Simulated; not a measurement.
A first try at a relaxed scan of one distance of C2H4Se, SMILES C=C[SeH], using the DFT code, driven from Python.

The script, `relaxed_scan_c2h4se.py`:
```python
"""Relaxed scan of one distance in C2H4Se."""

from dataclasses import dataclass

import dft as az
import numpy as np


@dataclass
class Settings:
    cutoff_ev: str = "def2-SVP"
    functional: str = "pbe"
    vdw: str = "d3bj"


cfg = Settings()

geometry = (
    az.Crystal.molecule()
    .atom("C", (-0.7097, 0.357, -0.5915))
    .atom("C", (-0.068, 0.1716, 0.5097))
    .atom("Se", (0.7373, -1.528, 0.7975))
    .atom("H", (-0.7883, -0.3608, -1.361))
    .atom("H", (-1.2242, 1.3602, -0.7833))
    .atom("H", (0.0344, 0.9704, 1.2571))
    .atom("H", (2.0798, -1.0384, 0.1257))
)

calc = geometry.calculation()
calc = calc.basis(cfg.cutoff_ev)
calc = calc.functional(cfg.functional, dispersion=cfg.vdw)
symbols = [site.symbol for site in geometry.cartesian_sites]
pairs = [(0, 1), (0, 3), (0, 4), (1, 2), (1, 5), (2, 6)]
print("held (A)   E (eV)        ", "  ".join(f"{symbols[i]}{i}-{symbols[j]}{j}" for i, j in pairs))
for length in [1.01, 1.1, 1.19, 1.32, 1.48]:
    rep = calc.relax(constraints=[az.DistanceConstraint((1, 5), at=length)], force_tolerance=0.02, max_steps=60).run().report
    xyz = np.array(rep["positions_ang"])
    print(f"{length:6.2f} {rep['free_energy_ev']:14.5f}  ", "  ".join(f"{np.linalg.norm(xyz[i] - xyz[j]):.3f}" for i, j in pairs))
```

Output of `python relaxed_scan_c2h4se.py`:
```text
Traceback (most recent call last):
  File "relaxed_scan_c2h4se.py", line 30, in <module>
    calc = calc.basis(cfg.cutoff_ev)
  ...
dft.errors.InputError: .basis: cutoff (an energy: a number in eV, or e.g. 30 * az.Ry) is a number, got 'def2-SVP'
```
(Library frames cut from the traceback.)

Why does it end like this?

The fault: the basis name must go under gaussian=. The correction:

```diff
--- before
+++ after
@@ -10,3 +10,3 @@
 class Settings:
-    cutoff_ev: str = "def2-SVP"
+    basis: str = "def2-SVP"
     functional: str = "pbe"
@@ -29,3 +29,3 @@
 calc = geometry.calculation()
-calc = calc.basis(cfg.cutoff_ev)
+calc = calc.basis(gaussian=cfg.basis)
 calc = calc.functional(cfg.functional, dispersion=cfg.vdw)
```

With that change:

```console
$ python relaxed_scan_c2h4se.py
held (A)   E (eV)         C0-C1  C0-H3  C0-H4  C1-Se2  C1-H5  Se2-H6
DeckWarning: relax.constraints: the input's atoms, or those drawn, lie off the distances that are held; a relaxation that starts there is brought onto them ahead of its first SCF, by positions alone, [...]
  1.01   -67465.59036   1.345  1.102  1.101  1.912  1.010  1.484
  1.10   -67465.75732   1.345  1.102  1.101  1.911  1.100  1.484
  1.19   -67465.64721   1.344  1.102  1.101  1.909  1.190  1.483
  1.32   -67465.22741   1.343  1.103  1.100  1.905  1.320  1.484
  1.48   -67464.54797   1.341  1.103  1.100  1.898  1.480  1.485
```
(Warnings from the package without file and line, shortened, repeats left out.)

What to keep in mind:
- Total energies depend on the basis set; only differences at equal settings carry meaning.
- The energies are electronic: no zero-point or thermal terms, and the basis set is short of its limit.
- The whole script took 2.6 min on 1 thread of Arm Neoverse V1, with other jobs on the host, peak memory 0.22 GiB.
